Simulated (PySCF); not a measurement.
# A gas-phase reaction: H10O3Si3Ti + H2Si → H12O3Si4Ti

What reaction energy should one expect for `[SiH3][O][TiH]([O][SiH3])[O][SiH3]` + `[SiH2]` → `[SiH3][O][Ti]([SiH3])([O][SiH3])[O][SiH3]`?

Programs: PySCF 2.14.0. All values are calculated, for the isolated system unless a continuum is named. Atoms count from 0, parts from 1.

### 1 Starting point

Each species was relaxed by itself at GFN2-xTB.

### 2 Energies of the species: PBE0-D3(BJ)/def2-SVP

The job: settings as JSON, then the geometry in Å.

```
{"job": {"kind": "react", "xc": "PBE0", "basis": "def2-SVP", "disp": "d3bj"}, "charge": 0, "multiplicity": 1}
-1 H10O3Si3Ti charge 0 multiplicity 1
Si     1.297420     1.810730    -0.343270
O     -0.214470     1.331350    -0.074370
Ti    -1.319970     0.016970     0.158500
O     -1.108930    -1.141370    -1.133820
Si    -0.480810    -1.230380    -2.609210
O     -0.909570    -0.842070     1.624830
Si     0.103680    -0.698110     2.862400
H      1.568070     2.933110     0.575090
H      1.388930     2.254130    -1.748860
H      2.218720     0.682050    -0.080480
H     -2.786360     0.674360     0.203520
H     -0.992360    -2.478640    -3.198410
H     -0.923720    -0.054120    -3.397520
H      0.994380    -1.265150    -2.506530
H     -0.516840    -1.403590     3.995970
H      0.293370     0.740220     3.178870
H      1.388450    -1.329480     2.493300

-1 H2Si charge 0 multiplicity 1
Si    -0.184630    -0.030000     0.628590
H      0.578770     0.997380    -0.124500
H     -0.394140    -0.967380    -0.504080

+1 H12O3Si4Ti charge 0 multiplicity 1
Si     0.641220     1.163820    -2.321140
O      0.155150     0.890060    -0.814650
Ti    -0.057570    -0.327250     0.405540
Si    -1.239890     1.105850     2.059750
O      1.341760    -0.819760     1.322690
Si     2.880500    -0.364050     1.302540
O     -1.246700    -1.569530     0.118590
Si    -2.292340    -1.848200    -1.066570
H      1.648370     0.139420    -2.691250
H     -0.530450     1.079020    -3.214950
H      1.231720     2.511790    -2.349560
H     -2.533240     1.749150     1.627270
H     -1.682080     0.492970     3.357370
H     -0.511660     2.317540     2.583990
H      3.530350    -0.922270     0.093820
H      2.954230     1.117090     1.287190
H      3.496970    -0.909060     2.518890
H     -3.155860    -2.946580    -0.614250
H     -3.083980    -0.621000    -1.319360
H     -1.546510    -2.239020    -2.285930
```

With the program's defaults for keys left out, this is: PBE0-D3(BJ)/def2-SVP reaction energy of separated species, gas phase.

On the command line:

```sh
$ OMP_NUM_THREADS=1 python cluster_run.py task.json out
```

One launch serves the whole session: the jobs run in the order shown.

The program printed:

```text
species 1 (H10O3Si3Ti)
coarse grid: 66952 points
cycle   1  E = -1948.0626165275  dE =  5.463e-01  |g| = 1.443e+00  |ddm| = 4.201e+00
cycle   2  E = -1942.9486279058  dE =  5.114e+00  |g| = 5.743e+00  |ddm| = 3.461e+00
cycle   3  E = -1948.3153123666  dE = -5.367e+00  |g| = 8.533e-01  |ddm| = 2.675e+00
cycle   4  E = -1948.4401609030  dE = -1.248e-01  |g| = 3.702e-01  |ddm| = 1.036e+00
cycle   5  E = -1948.4750606991  dE = -3.490e-02  |g| = 4.688e-02  |ddm| = 3.112e-01
cycle   6  E = -1948.4755513101  dE = -4.906e-04  |g| = 1.748e-02  |ddm| = 4.953e-02
cycle   7  E = -1948.4755839342  dE = -3.262e-05  |g| = 1.185e-02  |ddm| = 1.840e-02
cycle   8  E = -1948.4756116614  dE = -2.773e-05  |g| = 1.119e-03  |ddm| = 8.456e-03
cycle   9  E = -1948.4756119829  dE = -3.215e-07  |g| = 2.166e-04  |ddm| = 1.086e-03
final grid: 136376 points
cycle  10  E = -1948.4756186268  dE = -3.579e-08  |g| = 5.311e-04  |ddm| = 1.856e-03
cycle  11  E = -1948.4756183074  dE =  3.194e-07  |g| = 1.317e-03  |ddm| = 1.219e-03
cycle  12  E = -1948.4756186879  dE = -3.804e-07  |g| = 5.575e-05  |ddm| = 8.795e-04
cycle  13  E = -1948.4756186885  dE = -6.621e-10  |g| = 2.353e-05  |ddm| = 6.550e-05
converged SCF energy = -1948.4756186885

species 2 (H2Si)
coarse grid: 2864 points
cycle   1  E = -290.3442209377  dE = -1.734e-01  |g| = 9.437e-02  |ddm| = 1.449e+00
cycle   2  E = -290.3468698834  dE = -2.649e-03  |g| = 3.536e-02  |ddm| = 1.863e-01
cycle   3  E = -290.3473733786  dE = -5.035e-04  |g| = 5.551e-03  |ddm| = 9.232e-02
cycle   4  E = -290.3473862481  dE = -1.287e-05  |g| = 2.482e-04  |ddm| = 1.411e-02
cycle   5  E = -290.3473862776  dE = -2.949e-08  |g| = 3.819e-05  |ddm| = 6.909e-04
final grid: 22672 points
cycle   6  E = -290.3831769912  dE = -8.687e-07  |g| = 1.752e-04  |ddm| = 4.317e-03
cycle   7  E = -290.3831770035  dE = -1.221e-08  |g| = 5.592e-05  |ddm| = 4.115e-04
cycle   8  E = -290.3831770051  dE = -1.656e-09  |g| = 1.099e-05  |ddm| = 1.492e-04
cycle   9  E = -290.3831770052  dE = -5.741e-11  |g| = 2.120e-06  |ddm| = 2.593e-05
converged SCF energy = -290.3831770052

species 3 (H12O3Si4Ti)
coarse grid: 78304 points
cycle   1  E = -2238.5353682494  dE =  5.753e-01  |g| = 1.448e+00  |ddm| = 4.491e+00
cycle   2  E = -2233.0274821068  dE =  5.508e+00  |g| = 5.918e+00  |ddm| = 3.699e+00
cycle   3  E = -2238.7726650064  dE = -5.745e+00  |g| = 9.016e-01  |ddm| = 3.018e+00
cycle   4  E = -2238.9000105504  dE = -1.273e-01  |g| = 4.509e-01  |ddm| = 1.257e+00
cycle   5  E = -2238.9532834517  dE = -5.327e-02  |g| = 4.884e-02  |ddm| = 4.451e-01
cycle   6  E = -2238.9538818971  dE = -5.984e-04  |g| = 1.749e-02  |ddm| = 7.651e-02
cycle   7  E = -2238.9539484311  dE = -6.653e-05  |g| = 7.393e-03  |ddm| = 2.118e-02
cycle   8  E = -2238.9539588491  dE = -1.042e-05  |g| = 2.464e-03  |ddm| = 6.676e-03
cycle   9  E = -2238.9539601684  dE = -1.319e-06  |g| = 4.615e-04  |ddm| = 2.246e-03
final grid: 159048 points
cycle  10  E = -2238.9539456231  dE =  1.029e-07  |g| = 1.102e-03  |ddm| = 3.047e-03
cycle  11  E = -2238.9539438378  dE =  1.785e-06  |g| = 2.976e-03  |ddm| = 3.383e-03
cycle  12  E = -2238.9539459053  dE = -2.068e-06  |g| = 1.394e-04  |ddm| = 2.489e-03
cycle  13  E = -2238.9539459096  dE = -4.242e-09  |g| = 4.312e-05  |ddm| = 1.515e-04
cycle  14  E = -2238.9539459100  dE = -4.102e-10  |g| = 1.259e-05  |ddm| = 4.866e-05
converged SCF energy = -2238.9539459100

Reaction energy = -62.063 kcal/mol
```

Wall time 1.9 min (1 thread of Intel Xeon at 2.50GHz, shared host); peak memory 0.76 GiB.

Species by species (with the dispersion term, which the log's SCF energies lack):

```csv
ν,species,energy (Eh),HOMO (eV)
-1,[SiH3][O][TiH]([O][SiH3])[O][SiH3],-1948.49233,-8.53
-1,[SiH2],-290.38393,-6.59
+1,[SiH3][O][Ti]([SiH3])([O][SiH3])[O][SiH3],-2238.97517,-7.56
```

### 3 Reaction energy: BLYP-D3(BJ)/def2-SVP

Same as in step 2 but for these lines:

```diff
@@ -1,2 +1,2 @@
-{"job": {"kind": "react", "xc": "PBE0", "basis": "def2-SVP", "disp": "d3bj"}, "charge": 0, "multiplicity": 1}
+{"job": {"kind": "react", "xc": "BLYP", "basis": "def2-SVP", "disp": "d3bj"}, "charge": 0, "multiplicity": 1}
 -1 H10O3Si3Ti charge 0 multiplicity 1
```

Method: BLYP-D3(BJ)/def2-SVP reaction energy of separated species, gas phase.

The program printed:

```text
species 1 (H10O3Si3Ti)
coarse grid: 66952 points
cycle   1  E = -1948.7208673815  dE =  7.413e-01  |g| = 1.688e+00  |ddm| = 4.346e+00
cycle   2  E = -1936.0000355041  dE =  1.272e+01  |g| = 8.022e+00  |ddm| = 5.508e+00
cycle   3  E = -1948.6521222362  dE = -1.265e+01  |g| = 1.639e+00  |ddm| = 4.679e+00
cycle   4  E = -1948.9545134115  dE = -3.024e-01  |g| = 1.179e+00  |ddm| = 2.347e+00
cycle   5  E = -1949.2480052131  dE = -2.935e-01  |g| = 2.755e-01  |ddm| = 7.266e-01
cycle   6  E = -1949.2621573256  dE = -1.415e-02  |g| = 1.153e-01  |ddm| = 2.321e-01
cycle   7  E = -1949.2649918053  dE = -2.834e-03  |g| = 5.903e-02  |ddm| = 1.181e-01
cycle   8  E = -1949.2656748250  dE = -6.830e-04  |g| = 1.026e-02  |ddm| = 4.725e-02
cycle   9  E = -1949.2656976189  dE = -2.279e-05  |g| = 1.872e-03  |ddm| = 9.363e-03
cycle  10  E = -1949.2656987647  dE = -1.146e-06  |g| = 3.242e-04  |ddm| = 2.505e-03
final grid: 136376 points
cycle  11  E = -1949.2657657112  dE = -1.813e-07  |g| = 9.445e-04  |ddm| = 3.973e-03
cycle  12  E = -1949.2657626720  dE =  3.039e-06  |g| = 3.720e-03  |ddm| = 3.260e-03
cycle  13  E = -1949.2657659173  dE = -3.245e-06  |g| = 2.617e-04  |ddm| = 2.548e-03
cycle  14  E = -1949.2657659297  dE = -1.240e-08  |g| = 1.271e-04  |ddm| = 2.779e-04
cycle  15  E = -1949.2657659330  dE = -3.261e-09  |g| = 1.664e-05  |ddm| = 9.929e-05
cycle  16  E = -1949.2657659330  dE = -5.548e-11  |g| = 8.140e-06  |ddm| = 2.340e-05
converged SCF energy = -1949.2657659330

species 2 (H2Si)
coarse grid: 2864 points
cycle   1  E = -290.4543043682  dE = -1.273e-01  |g| = 1.334e-01  |ddm| = 1.477e+00
cycle   2  E = -290.4585228280  dE = -4.218e-03  |g| = 7.681e-02  |ddm| = 2.752e-01
cycle   3  E = -290.4611274417  dE = -2.605e-03  |g| = 1.576e-02  |ddm| = 1.907e-01
cycle   4  E = -290.4612603426  dE = -1.329e-04  |g| = 8.268e-04  |ddm| = 5.410e-02
cycle   5  E = -290.4612606543  dE = -3.117e-07  |g| = 2.513e-04  |ddm| = 2.882e-03
final grid: 22672 points
cycle   6  E = -290.5076505843  dE = -1.003e-06  |g| = 5.471e-04  |ddm| = 3.899e-03
cycle   7  E = -290.5076506169  dE = -3.258e-08  |g| = 4.723e-04  |ddm| = 2.573e-03
cycle   8  E = -290.5076507339  dE = -1.170e-07  |g| = 7.823e-05  |ddm| = 1.349e-03
cycle   9  E = -290.5076507357  dE = -1.801e-09  |g| = 5.577e-05  |ddm| = 3.589e-04
cycle  10  E = -290.5076507380  dE = -2.313e-09  |g| = 2.771e-06  |ddm| = 1.578e-04
cycle  11  E = -290.5076507380  dE = -3.638e-12  |g| = 4.071e-07  |ddm| = 7.950e-06
converged SCF energy = -290.5076507380

species 3 (H12O3Si4Ti)
coarse grid: 78304 points
cycle   1  E = -2239.3157476730  dE =  7.501e-01  |g| = 1.682e+00  |ddm| = 4.646e+00
cycle   2  E = -2228.2903671930  dE =  1.103e+01  |g| = 7.669e+00  |ddm| = 5.247e+00
cycle   3  E = -2239.2536225209  dE = -1.096e+01  |g| = 1.589e+00  |ddm| = 4.533e+00
cycle   4  E = -2239.4371441048  dE = -1.835e-01  |g| = 1.340e+00  |ddm| = 2.586e+00
cycle   5  E = -2239.8311249503  dE = -3.940e-01  |g| = 3.320e-01  |ddm| = 9.447e-01
cycle   6  E = -2239.8494872925  dE = -1.836e-02  |g| = 1.515e-01  |ddm| = 3.315e-01
cycle   7  E = -2239.8560020632  dE = -6.515e-03  |g| = 4.100e-02  |ddm| = 1.746e-01
cycle   8  E = -2239.8562396987  dE = -2.376e-04  |g| = 2.637e-02  |ddm| = 4.988e-02
cycle   9  E = -2239.8563763493  dE = -1.367e-04  |g| = 5.237e-03  |ddm| = 2.342e-02
cycle  10  E = -2239.8563866939  dE = -1.034e-05  |g| = 5.793e-04  |ddm| = 8.662e-03
cycle  11  E = -2239.8563868024  dE = -1.086e-07  |g| = 2.316e-04  |ddm| = 1.031e-03
final grid: 159048 points
cycle  12  E = -2239.8563791441  dE = -1.382e-07  |g| = 8.567e-04  |ddm| = 3.926e-03
cycle  13  E = -2239.8563778837  dE =  1.260e-06  |g| = 2.635e-03  |ddm| = 2.469e-03
cycle  14  E = -2239.8563792943  dE = -1.411e-06  |g| = 9.758e-05  |ddm| = 1.853e-03
cycle  15  E = -2239.8563792946  dE = -3.356e-10  |g| = 9.821e-05  |ddm| = 1.747e-04
cycle  16  E = -2239.8563792970  dE = -2.440e-09  |g| = 1.909e-05  |ddm| = 9.275e-05
cycle  17  E = -2239.8563792971  dE = -6.457e-11  |g| = 6.143e-06  |ddm| = 1.671e-05
converged SCF energy = -2239.8563792971

Reaction energy = -57.127 kcal/mol
```

Run time: 3.9 min. Hardware: 1 thread of Intel Xeon at 2.50GHz, shared host; peak memory 0.47 GiB.

Reaction energy at this level: -57.13 kcal/mol.

[end of part 1 of 2]
